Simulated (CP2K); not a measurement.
# IPEA1-xTB run of C2H6GeN (SMILES C/N=[C]\[GeH3])

Aim: the vertical ionisation energy of C2H6GeN at IPEA1-xTB, from 2 runs. Input form: an ASE script.

Program for the calculation: CP2K 2026.2.

2 further runs of the same task are left out: 2 that didn't finish.

## 1. Starting point

C2H6GeN has 10 atoms, charge 0, and is taken as a doublet. SMILES: `C/N=[C]\[GeH3]`. The shape comes from GFN2-xTB, which is rough for such elements, and wasn't checked as a minimum.

Bond lengths: C1–N2 1.430 Å, N2–C3 1.209 Å, C3–Ge4 1.949 Å, C1–H5 1.090 Å, C1–H6 1.093 Å, C1–H7 1.093 Å, Ge4–H8 1.493 Å, Ge4–H9 1.502 Å, Ge4–H10 1.502 Å. Some angles: C1–N2–C3 138.6°, N2–C3–Ge4 140.3°, N2–C1–H5 108.4°, N2–C1–H6 110.2°, N2–C1–H7 110.3°, C3–Ge4–H8 106.5°, C3–Ge4–H9 113.3°, C3–Ge4–H10 113.8°, H5–C1–H6 109.5°, H5–C1–H7 109.6°.

## 2. Energy and gradient at IPEA1-xTB

The input, molecule.xyz:

```xyz
10

C     -0.431820     1.479380    -1.113740
N     -0.684370     0.072370    -1.136110
C     -0.439000    -0.904680    -0.467120
Ge     0.483960    -1.405250     1.174420
H     -0.888050     1.925980    -1.997750
H     -0.863980     1.925390    -0.214380
H      0.643810     1.671370    -1.120530
H      0.335590    -2.884900     1.309820
H     -0.110780    -0.780070     2.403880
H      1.954650    -1.099600     1.161510
```

The input, job.py:

```python
import numpy as np
from ase.io import read
from ase.calculators.cp2k import CP2K

atoms = read("molecule.xyz")
atoms.set_cell([14.8, 16.8, 16.4])
atoms.center()
cp2k_input = """
&FORCE_EVAL
   METHOD QS
   &DFT
      MULTIPLICITY 2
      LSD T
      &QS
         METHOD XTB
         EPS_DEFAULT 1.0E-10
         &XTB
            GFN_TYPE TBLITE
            &TBLITE
               METHOD IPEA1
            &END TBLITE
            CHECK_ATOMIC_CHARGES F
         &END XTB
      &END QS
      &POISSON
         PERIODIC NONE
         POISSON_SOLVER ANALYTIC
      &END POISSON
      &SCF
         SCF_GUESS ATOMIC
         EPS_SCF 1.0E-07
         MAX_SCF 150
         ADDED_MOS 2
         &DIAGONALIZATION
            ALGORITHM STANDARD
         &END DIAGONALIZATION
         &MIXING
            METHOD DIRECT_P_MIXING
            ALPHA 0.4
         &END MIXING
      &END SCF
      &PRINT
         &MOMENTS
            PERIODIC F
            REFERENCE COM
            MAX_MOMENT 1
         &END MOMENTS
         &MO ON
            ENERGIES T
            OCCUPATION_NUMBERS T
            NDIGITS 6
            &EACH
               QS_SCF 0
            &END EACH
            ADD_LAST NUMERIC
         &END MO
         &HIRSHFELD OFF
         &END HIRSHFELD
      &END PRINT
   &END DFT
   &SUBSYS
   &END SUBSYS
&END FORCE_EVAL
"""
calculator = CP2K(command="cp2k.psmp -s", label="job", inp=cp2k_input, basis_set=None, basis_set_file=None, potential_file=None, pseudo_potential=None, xc=None, cutoff=None, max_scf=None, charge=None, uks=False,
            force_eval_method=None, print_level="LOW", poisson_solver=None, stress_tensor=False)
atoms.calc = calculator
print("E / eV:", round(atoms.get_potential_energy(), 6))
forces = atoms.get_forces()
print(np.array2string(forces, precision=5, suppress_small=True))
print("largest force / (eV/A): %.4f" % np.linalg.norm(forces, axis=1).max())
```

Run with:

```sh
OMP_NUM_THREADS=1 python job.py
```

The program printed:

```text
E / eV: -384.994505
[[-0.20747  0.42486 -0.43378]
 [-0.05925  0.47099 -0.21559]
 [ 0.1304  -0.94981  0.47991]
 [ 0.13969  0.22465  0.17974]
 [ 0.11143  0.15612  0.14068]
 [-0.07627 -0.09535  0.06305]
 [ 0.08647 -0.12161 -0.01954]
 [ 0.00183  0.15118 -0.03956]
 [ 0.13949 -0.16448 -0.20511]
 [-0.26632 -0.09656  0.05021]]
largest force / (eV/A): 1.0721
```

job.out:

```text
CP2K| version string:                                       CP2K version 2026.2
 CP2K| Input file name                                                   job.inp

[... 19 lines left out ...]
 *** WARNING in qs_kind_types.F:2330 :: Information provided in the input ***
[... 73 lines left out ...]
  Step     Update method      Time    Convergence         Total energy    Change
[... 25 lines left out ...]
  Repulsive potential energy:                                   0.22830046161516
[... 2 lines left out ...]
  Non-self consistent dispersion energy:                       -0.00286324851900
[... 4 lines left out ...]
  Total energy:                                               -14.14828834301421
[... 3 lines left out ...]
 TB_DIPOLE| Ref. Point [Bohr]      13.23830694      15.26757223      15.95336250
[... 2 lines left out ...]
 TB_DIPOLE| Derivative [a.u.]       0.00000000       0.00000000       0.00000000
[... 49 lines left out ...]
 -------------------------------------------------------------------------------
```

Wall time 1.3 s (1 thread of Arm Neoverse N1, shared host); peak memory 0.14 GiB.

## 3. The singlet cation

molecule.xyz is that of step 2.

The input, job.py:

```python
import numpy as np
from ase.io import read
from ase.calculators.cp2k import CP2K

atoms = read("molecule.xyz")
atoms.set_cell([14.8, 16.8, 16.4])
atoms.center()
cp2k_input = """
&FORCE_EVAL
 METHOD Quickstep
 &DFT
  CHARGE 1
  &QS
   METHOD XTB
   EPS_DEFAULT 1.0E-10
   &XTB
    GFN_TYPE TBLITE
    &TBLITE
     METHOD IPEA1
    &END TBLITE
    CHECK_ATOMIC_CHARGES F
   &END XTB
  &END QS
  &POISSON
   PERIODIC NONE
   POISSON_SOLVER ANALYTIC
  &END POISSON
  &SCF
   SCF_GUESS ATOMIC
   EPS_SCF 1.0E-07
   MAX_SCF 150
   ADDED_MOS 8
   &DIAGONALIZATION
    ALGORITHM STANDARD
   &END DIAGONALIZATION
   &MIXING
    METHOD DIRECT_P_MIXING
    ALPHA 0.4
   &END MIXING
   &SMEAR ON
    METHOD FERMI_DIRAC
    ELECTRONIC_TEMPERATURE [K] 300
   &END SMEAR
  &END SCF
  &PRINT
   &MOMENTS
    PERIODIC F
    REFERENCE COM
    MAX_MOMENT 1
   &END MOMENTS
   &MO ON
    ENERGIES T
    OCCUPATION_NUMBERS T
    NDIGITS 6
    &EACH
     QS_SCF 0
    &END EACH
    ADD_LAST NUMERIC
   &END MO
   &HIRSHFELD OFF
   &END HIRSHFELD
  &END PRINT
 &END DFT
 &SUBSYS
 &END SUBSYS
&END FORCE_EVAL
"""
cp2k = CP2K(command="cp2k.psmp -s", label="qs", inp=cp2k_input, basis_set=None, basis_set_file=None, potential_file=None, pseudo_potential=None, xc=None, cutoff=None, max_scf=None, charge=None, uks=False,
            force_eval_method=None, print_level="LOW", poisson_solver=None, stress_tensor=False)
atoms.calc = cp2k
print("E / eV:", round(atoms.get_potential_energy(), 6))
forces = atoms.get_forces()
print(np.array2string(forces, precision=5, suppress_small=True))
print("largest force / (eV/A): %.4f" % np.linalg.norm(forces, axis=1).max())
```

Run with:

```sh
OMP_NUM_THREADS=1 python job.py
```

The program printed:

```text
E / eV: -372.568143
[[-0.91151  0.39503 -1.55548]
 [ 2.33744 -3.24763  4.68595]
 [-0.93851  4.1043  -2.66801]
 [ 0.33608 -1.09299  0.88087]
 [ 0.0871   0.22431  0.08216]
 [-0.1651  -0.33997  0.01037]
 [ 0.01309 -0.3786  -0.08755]
 [-0.11047 -0.19182 -0.138  ]
 [-0.37424  0.2699  -0.56405]
 [-0.27387  0.25746 -0.64627]]
largest force / (eV/A): 6.1619
```

qs.out:

```text
CP2K| version string:                                       CP2K version 2026.2
 CP2K| Input file name                                                    qs.inp

[... 19 lines left out ...]
 *** WARNING in qs_kind_types.F:2330 :: Information provided in the input ***
[... 65 lines left out ...]
  Step     Update method      Time    Convergence         Total energy    Change
[... 28 lines left out ...]
  Repulsive potential energy:                                   0.22830046161516
[... 2 lines left out ...]
  Non-self consistent dispersion energy:                       -0.00286324851900
[... 4 lines left out ...]
  Total energy:                                               -13.69162791821780
[... 3 lines left out ...]
 TB_DIPOLE| Ref. Point [Bohr]      13.23830694      15.26757223      15.95336250
[... 2 lines left out ...]
 TB_DIPOLE| Derivative [a.u.]       0.00000000       0.00000000       0.00000000
[... 39 lines left out ...]
 -------------------------------------------------------------------------------
```

Run time: 1.3 s. Hardware: 1 thread of Arm Neoverse N1, shared host; peak memory 0.14 GiB.

## 4. Summary of results

Level: IPEA1-xTB.

| quantity | value |
| --- | --- |
| doublet C2H6GeN: total energy | -14.14829 Eh |
| doublet C2H6GeN: dipole moment (from atomic charges alone) | 3.05 D |
| doublet C2H6GeN: HOMO energy (highest over α and β) | -9.74 eV |
| doublet C2H6GeN: LUMO energy (lowest over α and β) | -9.40 eV |
| singlet cation: total energy | -13.69163 Eh |
| singlet cation: HOMO energy | -18.44 eV |
| singlet cation: LUMO energy | -15.12 eV |
| singlet cation: HOMO–LUMO gap | 3.32 eV |
| vertical ionisation energy (to the singlet cation) | 12.426 eV |

What this shows: The vertical ionisation energy comes to 12.43 eV (1199 kJ/mol). Only the singlet of the ionised species was computed; a triplet could lie lower. No empirical shift is applied, and without it xTB methods put this difference several eV too high. The dipole (doublet C2H6GeN) comes from point charges on the atoms alone, without atomic dipoles, so it is partial.
